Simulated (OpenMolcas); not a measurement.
# CrCl3 (SMILES [Cl][Cr]([Cl])[Cl]): a chain of runs, part 2 of 2

OpenMolcas 26.06. The steps go on from the part before.

### Step 4. The vertical excitations at CASPT2[IPEA 0.15](3,5)/ANO-R1 (sfX2C, RICD fitting, ipea shift 0.15 Eh, pt2 variant XDW, 3 states averaged, weight exponent 10) (run 11)

File step11.input:

```
>>> EXPORT MOLCAS_PRINT=2
&GATEWAY
XBAS
Cr.ANO-R1
Cl.ANO-R1
End of Basis
ZMAT
Cr1
Cl2 1 2.066021
Cl3 1 2.065342 2 120.06002
Cl4 1 2.065689 3 119.9711 2 179.88237
End of ZMAT
RICD
Finite
RX2C
&SEWARD
&RASSCF
FileOrb
$CurrDir/step2.RasOrb
Spin
4
Nactel
3 0 0
Inactive
36
Ras2
5
CIRoot
3 3 1
OrbListing
NoCore
&CASPT2
XMultistate
all
DWMS
10
DWType
2
IPEA
0.15
Imaginary
0.1
```

Started as:

```sh
$ export MOLCAS_MEM=1860
$ pymolcas step11.input > step11.log
```

Output:

```text
--- Start Module: gateway ---

                                              &GATEWAY

                       available to each process: 1.9 GB of memory, 1 thread

++    Symmetry information:
      ---------------------

                    Character Table for C1

                             E
                    a        1  x, y, xy, Rz, z, xz, Ry, yz, Rx, I
--

++    Basis set information:
      ----------------------

      Basis set label: CR.ANO-R...5S3P3D1F.

      Electronic valence basis set:
      ------------------
      Associated Effective Charge  24.000000 au
      Associated Actual Charge     24.000000 au
      Nuclear Model: Finite nucleus - Gaussian distribution
        Gaussian exponent, Xi/bohr**(-2):  3.08426E+08

      Shell  nPrim  nBasis  Cartesian Spherical Contaminant
         s      20       5        X
         p      12       3        X
         d       9       3                 X
         f       5       1                 X

      Basis set label: CL.ANO-R...4S3P1D.

      Electronic valence basis set:
      ------------------
      Associated Effective Charge  17.000000 au
      Associated Actual Charge     17.000000 au
      Nuclear Model: Finite nucleus - Gaussian distribution
        Gaussian exponent, Xi/bohr**(-2):  3.84638E+08

      Shell  nPrim  nBasis  Cartesian Spherical Contaminant
         s      17       4        X
         p      11       3        X
         d       7       1                 X
--

++    Molecular structure info:
      -------------------------

                    ************************************************
                    **** Cartesian Coordinates / bohr, angstrom ****
                    ************************************************

     Center  Label                x              y              z                     x              y              z
        1      CR1              0.000000       0.000000       0.000000              0.000000       0.000000       0.000000
        2      CL2              0.000000       0.000000       3.904214              0.000000       0.000000       2.066021
        3      CL3              3.377991       0.000000      -1.955005              1.787556       0.000000      -1.034544
        4      CL4             -3.381661       0.006943      -1.949951             -1.789498       0.003674      -1.031869

                    ***************************************
                    *    InterNuclear Distances / bohr    *
                    ***************************************

               1 CR1           2 CL2           3 CL3           4 CL4
    1 CR1      0.000000
    2 CL2      3.904214        0.000000
    3 CL3      3.902931        6.763229        0.000000
    4 CL4      3.903586        6.760689        6.759658        0.000000

                    *******************************************
                    *    InterNuclear Distances / angstrom    *
                    *******************************************

               1 CR1           2 CL2           3 CL3           4 CL4
    1 CR1      0.000000
    2 CL2      2.066021        0.000000
    3 CL3      2.065342        3.578947        0.000000
    4 CL4      2.065689        3.577603        3.577057        0.000000
--

            Nuclear Potential Energy            441.79039928 au

--- Stop Module: gateway /rc=_RC_ALL_IS_WELL_ ---
--- Module gateway spent 1 second ---

--- Start Module: seward ---

                                              &SEWARD

                       available to each process: 1.9 GB of memory, 1 thread

               SEWARD will generate:
                  Multipole Moment integrals up to order  2
                  Kinetic Energy integrals
                  Nuclear Attraction integrals (finite nuclei - Gaussian type)
                  One-Electron Hamiltonian integrals
                  Velocity integrals
                  Relativistic X2C integrals
                  Orbital angular momentum around ( -0.0008   0.0015  -0.0002 )
                  Velocity quadrupole around ( -0.0008   0.0015  -0.0002 )
                  RI decomposed two-electron repulsion integrals stored Cholesky style
                   - acCD auxiliary basis
                   - CD Threshold:   1.00E-04

                   Integrals are discarded if absolute value <: 1.00E-14
                   Integral cutoff threshold is set to       <: 1.00E-16

            Nuclear Potential Energy            441.79039928 au

      Basis set specifications :
      Symmetry species         a
      Basis functions           90

--- Stop Module: seward /rc=_RC_ALL_IS_WELL_ ---
--- Module seward spent 2 seconds ---

--- Start Module: rasscf ---

                                              &RASSCF

                       available to each process: 1.9 GB of memory, 1 thread

      Header of the ONEINT file:
      --------------------------

      OrdInt status: non-squared

      Cartesian coordinates in angstrom:
      -----------------------------------------------------
      No.  Label        X            Y            Z
      -----------------------------------------------------
       1   CR1        0.00000000   0.00000000   0.00000000
       2   CL2        0.00000000   0.00000000   2.06602100
       3   CL3        1.78755589   0.00000000  -1.03454412
       4   CL4       -1.78949798   0.00367381  -1.03186943
      -----------------------------------------------------
      Nuclear repulsion energy =  441.79039928

++    Wave function specifications:
      -----------------------------

[... 35 lines left out ...]
      weights                                0.333 0.333 0.333
[... 27 lines left out ...]
                                         RASSCF iterations: Energy and convergence statistics
[... 10 lines left out ...]
      Convergence after 10 iterations
[... 7 lines left out ...]
      Note: transformation to natural orbitals
[... 2 lines left out ...]
      printout of CI-coefficients larger than  0.05 for root  1
      energy=   -2432.548183
      conf/sym  11111     Coeff  Weight
[... 3 lines left out ...]
      printout of CI-coefficients larger than  0.05 for root  2
      energy=   -2432.530233
      conf/sym  11111     Coeff  Weight
[... 5 lines left out ...]
      printout of CI-coefficients larger than  0.05 for root  3
      energy=   -2432.529481
      conf/sym  11111     Coeff  Weight
[... 5 lines left out ...]
      Natural orbitals and occupation numbers for root  1
[... 2 lines left out ...]
      Natural orbitals and occupation numbers for root  2
[... 2 lines left out ...]
      Natural orbitals and occupation numbers for root  3
[... 3 lines left out ...]
      *                                                    Final results                                                     *
[... 2 lines left out ...]
++    Final optimization conditions:
[... 3 lines left out ...]
      RASSCF energy for state  3                  -2432.52948079
[... 9 lines left out ...]
      Final state energy(ies):
[... 2 lines left out ...]
::    RASSCF root number  1 Total energy:  -2432.54818256
::    RASSCF root number  2 Total energy:  -2432.53023302
::    RASSCF root number  3 Total energy:  -2432.52948079
[... 44 lines left out ...]
      Von Neumann Entropy (Root   1) =  1.86354
[... 30 lines left out ...]
      Dipole Moment (debye):
[... 89 lines left out ...]
      Von Neumann Entropy (Root   2) =  2.49991
[... 30 lines left out ...]
      Dipole Moment (debye):
[... 89 lines left out ...]
      Von Neumann Entropy (Root   3) =  2.49996
[... 30 lines left out ...]
      Dipole Moment (debye):
[... 90 lines left out ...]
      Natural orbitals for root   1 are written to the RASORB.1 file
      Natural orbitals for root   2 are written to the RASORB.2 file
      Natural orbitals for root   3 are written to the RASORB.3 file
      Spin density orbitals for root   1 are written to the SPDORB.1 file
      Spin density orbitals for root   2 are written to the SPDORB.2 file
      Spin density orbitals for root   3 are written to the SPDORB.3 file
[... 50 lines left out ...]
      Fock operator                              dynamically weighted
[... 4 lines left out ...]
      Imaginary shift                            0.10
[... 30 lines left out ...]
 Compute H0 matrices for state    1
[... 26 lines left out ...]
  FINAL CASPT2 RESULT:
[... 1 line left out ...]
      Reference energy:       -2432.5481825580
[... 3 lines left out ...]
      Total energy:           -2433.2926448647
[... 1 line left out ...]
      Reference weight:           0.77120
[... 27 lines left out ...]
 Compute H0 matrices for state    2
[... 27 lines left out ...]
  FINAL CASPT2 RESULT:
[... 1 line left out ...]
      Reference energy:       -2432.5302330220
[... 3 lines left out ...]
      Total energy:           -2433.2699702893
[... 1 line left out ...]
      Reference weight:           0.77012
[... 17 lines left out ...]
   (Skipping property calculation,
    use PROP keyword to activate)
--

++ CASPT2 computation for group   3

********************************************************************************
 Multi-State initialization phase begins for group   3
--------------------------------------------------------------------------------
********************************************************************************
 Compute H0 matrices for state    3
--------------------------------------------------------------------------------
--------------------------------------------------------------------------------
 H0 matrices have been computed.

********************************************************************************
  CASPT2 EQUATION SOLUTION
--------------------------------------------------------------------------------

  Total nr of CASPT2 parameters:
   Before reduction:      583415
   After  reduction:      541375

 Variance of |WF0>:       2.4187896241

 The contributions to the second order correlation energy in atomic units.
-----------------------------------------------------------------------------------------------------------------------------
  IT.      VJTU        VJTI        ATVX        AIVX        VJAI        BVAT        BJAT        BJAI        TOTAL       RNORM
-----------------------------------------------------------------------------------------------------------------------------
   1    -0.002370   -0.067421   -0.000228   -0.087260   -0.091322   -0.015299   -0.046890   -0.425288   -0.736077    0.010420
   2    -0.002572   -0.067583   -0.000234   -0.088290   -0.091632   -0.015317   -0.046962   -0.425680   -0.738271    0.002682
   3    -0.002604   -0.067640   -0.000231   -0.088372   -0.091648   -0.015321   -0.046952   -0.425645   -0.738413    0.000738
   4    -0.002608   -0.067566   -0.000231   -0.088382   -0.091615   -0.015308   -0.046945   -0.425610   -0.738265    0.000129
   5    -0.002609   -0.067562   -0.000231   -0.088382   -0.091614   -0.015307   -0.046945   -0.425613   -0.738261    0.000028
   6    -0.002608   -0.067562   -0.000231   -0.088383   -0.091614   -0.015308   -0.046945   -0.425614   -0.738264    0.000008
   7    -0.002608   -0.067562   -0.000231   -0.088383   -0.091615   -0.015308   -0.046945   -0.425614   -0.738265    0.000001
-----------------------------------------------------------------------------------------------------------------------------

  FINAL CASPT2 RESULT:

      Reference energy:       -2432.5294807905
      E2 (Non-variational):      -0.7382644262
      Shift correction:          -0.0016081953
      E2 (Variational):          -0.7398726215
      Total energy:           -2433.2693534120
      Residual norm:              0.0000002117
      Reference weight:           0.77001

      Contributions to the CASPT2 correlation energy
      Active & Virtual Only:         -0.0155382552
      One Inactive Excited:          -0.1379363537
      Two Inactive Excited:          -0.5847898172

++ Denominators, etc.
--------------------------------------------------------------------------------------------------------------
 Report on small energy denominators, large coefficients, and large energy contributions.
CASE  SYMM ACTIVE-MIX  NON-ACTIVE INDICES          DENOMINATOR     RHS VALUE       COEFFICIENT     CONTRIBUTION
VJTU     1  Mu1.0001  In1.031                       0.25841096     -0.00003439      0.00012865     -0.00000000
VJTU     1  Mu1.0002  In1.031                       0.27503657     -0.00090687      0.00318507     -0.00000289
VJTU     1  Mu1.0003  In1.031                       0.28255047     -0.00018827      0.00064942     -0.00000012
[... 75 lines of this table left out ...]
ATVX     1  Mu1.0002  Se1.050                       0.28512867      0.00000040     -0.00000370     -0.00000000
--

   (Skipping property calculation,
    use PROP keyword to activate)
--

  Total CASPT2 energies:

  State-specific CASPT2 energies obtained using
  rotated states do not have a well-defined physical
  meaning, however they can be extracted from the
  diagonal of the effective Hamiltonian.

++ Multi-State CASPT2 section:
********************************************************************************
  MULTI-STATE CASPT2 SECTION
--------------------------------------------------------------------------------

  Output diagonal energies have been shifted. Add    2433.0000000000000

  Effective Hamiltonian matrix (Symmetric):

                1               2               3
   1     -4866.29264475
   2        -0.00003935  -4866.26979244
   3         0.00001835      0.00020286  -4866.26953137

       Total XDW-CASPT2 energies:
::    XDW-CASPT2 Root  1     Total energy:  -2433.29264483
::    XDW-CASPT2 Root  2     Total energy:  -2433.26990305
::    XDW-CASPT2 Root  3     Total energy:  -2433.26942068

       Eigenvectors:
            0.99999818     -0.00190524     -0.00011790
            0.00172892      0.87781072      0.47900455
           -0.00080912     -0.47900388      0.87781241

       In terms of the input states:
            0.99999980      0.00062208     -0.00013940
           -0.00062323      0.99996457     -0.00839490
            0.00013417      0.00839499      0.99996475

--

  THE ORIGINAL CI ARRAYS ARE NOW MIXED AS LINEAR
  COMBINATIONS, GIVEN BY THE EIGENVECTORS.
  A NEW JOBIPH FILE NAMED 'JOBMIX' IS PREPARED.
********************************************************************************

++ Mixed CI coefficients:
  The CI coefficients for the MIXED state nr.   1
--------------------------------------------------------------------------------
 CI COEFFICIENTS LARGER THAN  5.00E-02
  Occupation of active orbitals, and spin coupling
  of open shells. (u,d: Spin up or down).
  SGUGA info is (Midvert:IsyUp:UpperWalk/LowerWalk)
        Conf  SGUGA info        Occupation    Coefficient         Weight
           1  ( 1:1:   1/   1)   uuu00           0.964691       0.930630
           6  ( 2:1:   3/   1)   u00uu           0.263373       0.069365

  The CI coefficients for the MIXED state nr.   2
--------------------------------------------------------------------------------
 CI COEFFICIENTS LARGER THAN  5.00E-02
  Occupation of active orbitals, and spin coupling
  of open shells. (u,d: Spin up or down).
  SGUGA info is (Midvert:IsyUp:UpperWalk/LowerWalk)
        Conf  SGUGA info        Occupation    Coefficient         Weight
           2  ( 1:1:   2/   1)   uu0u0           0.623563       0.388831
           3  ( 1:1:   3/   1)   uu00u          -0.338616       0.114661
           4  ( 2:1:   1/   1)   u0uu0           0.340803       0.116147
           5  ( 2:1:   2/   1)   u0u0u           0.616729       0.380354

  The CI coefficients for the MIXED state nr.   3
--------------------------------------------------------------------------------
 CI COEFFICIENTS LARGER THAN  5.00E-02
  Occupation of active orbitals, and spin coupling
  of open shells. (u,d: Spin up or down).
  SGUGA info is (Midvert:IsyUp:UpperWalk/LowerWalk)
        Conf  SGUGA info        Occupation    Coefficient         Weight
           2  ( 1:1:   2/   1)   uu0u0           0.341579       0.116676
           3  ( 1:1:   3/   1)   uu00u           0.618158       0.382119
           4  ( 2:1:   1/   1)   u0uu0          -0.622151       0.387072
           5  ( 2:1:   2/   1)   u0u0u           0.337834       0.114132

--

--- Stop Module: caspt2 /rc=_RC_ALL_IS_WELL_ ---
--- Module caspt2 spent 3 seconds ---

.##################.
.# Happy landing! #.
.##################.

    Timing: Wall=11.19 User=10.30 System=0.79
```

Run time: 11 s. Hardware: 1 thread of AMD EPYC 9R45 (Zen 5), shared host; peak memory 0.1 GiB.

The roots found:

```
excited state  energy (eV)
            1        0.619
            2        0.632
```

### Step 5. All runs side by side

```
run                                                                                                                            level  integral approximation       task     partner   energy (Eh)  dipole moment (D) of the reference  wall time
  1                                                                                                              ROHF/ANO-R0 (sfX2C)                    none     energy        base  -2432.211713                                0.01      4.5 s
  2                                                                     CASSCF(3,5)/ANO-R1 (sfX2C, RICD fitting, 10 states averaged)                    RICD    excited        base  -2432.541772                                0.01       15 s
  3           CASSCF(3,5)/ANO-R1 (sfX2C, RICD fitting, multiplet size 4, 10 states averaged, second multiplicity 2, second roots 15)                    RICD  magnetism        base  -2432.541772                                   –       17 s
  4         CASPT2[IPEA 0](3,5)/ANO-R1 (sfX2C, RICD fitting, ipea shift 0 Eh, multiplet size 4, pt2 variant XMS, 10 states averaged)                    RICD  magnetism        base  -2433.319977                                   –       39 s
  5                                        PC-NEVPT2(3,5)/ANO-R1 (sfX2C, RICD fitting, pt2 variant QD-PC-NEVPT2, 10 states averaged)                    RICD    excited        base  -2433.259601                                0.01       17 s
  6                                                          MC-PDFT[ftrevPBE](3,5)/ANO-R1 (sfX2C, RICD fitting, 10 states averaged)                    RICD    excited        base  -2435.873102                                0.01       13 s
  7                                                CASPT2[IPEA 0](3,5)/ANO-R1 (sfX2C, RICD fitting, ipea shift 0 Eh, pt2 variant SS)                    RICD     energy  other spin  -2433.247097                                0.01      8.7 s
  8                                                               SC-NEVPT2(3,5)/ANO-R1 (sfX2C, RICD fitting, pt2 variant SC-NEVPT2)                    RICD     energy  other spin  -2433.213594                                0.01      8.1 s
  9                                                CASPT2[IPEA 0](3,5)/ANO-R1 (sfX2C, RICD fitting, ipea shift 0 Eh, pt2 variant SS)                    RICD     energy        base  -2433.302969                                0.01      8.4 s
 10                                                               SC-NEVPT2(3,5)/ANO-R1 (sfX2C, RICD fitting, pt2 variant SC-NEVPT2)                    RICD     energy        base  -2433.266208                                0.01      7.8 s
 11  CASPT2[IPEA 0.15](3,5)/ANO-R1 (sfX2C, RICD fitting, ipea shift 0.15 Eh, pt2 variant XDW, 3 states averaged, weight exponent 10)                    RICD    excited        base  -2433.292645                                0.01       11 s
```

### Step 6. What came out

What follows sums up all 2 parts.

```
                                                                                quantity           value
                  run 11, CASPT2[IPEA 0.15](3,5)/ANO-R1: energy of the lowest of 3 roots  -2433.29264 Eh
                   run 11, CASPT2[IPEA 0.15](3,5)/ANO-R1: dipole moment (CASSCF density)          0.01 D
run 11, CASPT2[IPEA 0.15](3,5)/ANO-R1: lowest excitation energy within this active space         0.62 eV
            vertical energy of the doublet above the quartet, CASPT2[IPEA 0](3,5)/ANO-R1        1.520 eV
                 vertical energy of the doublet above the quartet, SC-NEVPT2(3,5)/ANO-R1        1.432 eV
```

What this shows: At CASPT2[IPEA 0](3,5)/ANO-R1: at this shape the doublet lies 1.52 eV (35 kcal/mol) above the quartet. At SC-NEVPT2(3,5)/ANO-R1: at this shape the doublet lies 1.43 eV (33 kcal/mol) above the quartet. In run 1 the basis is minimal, so the values are rough. All runs together took 2.5 min, the longest 39 s.
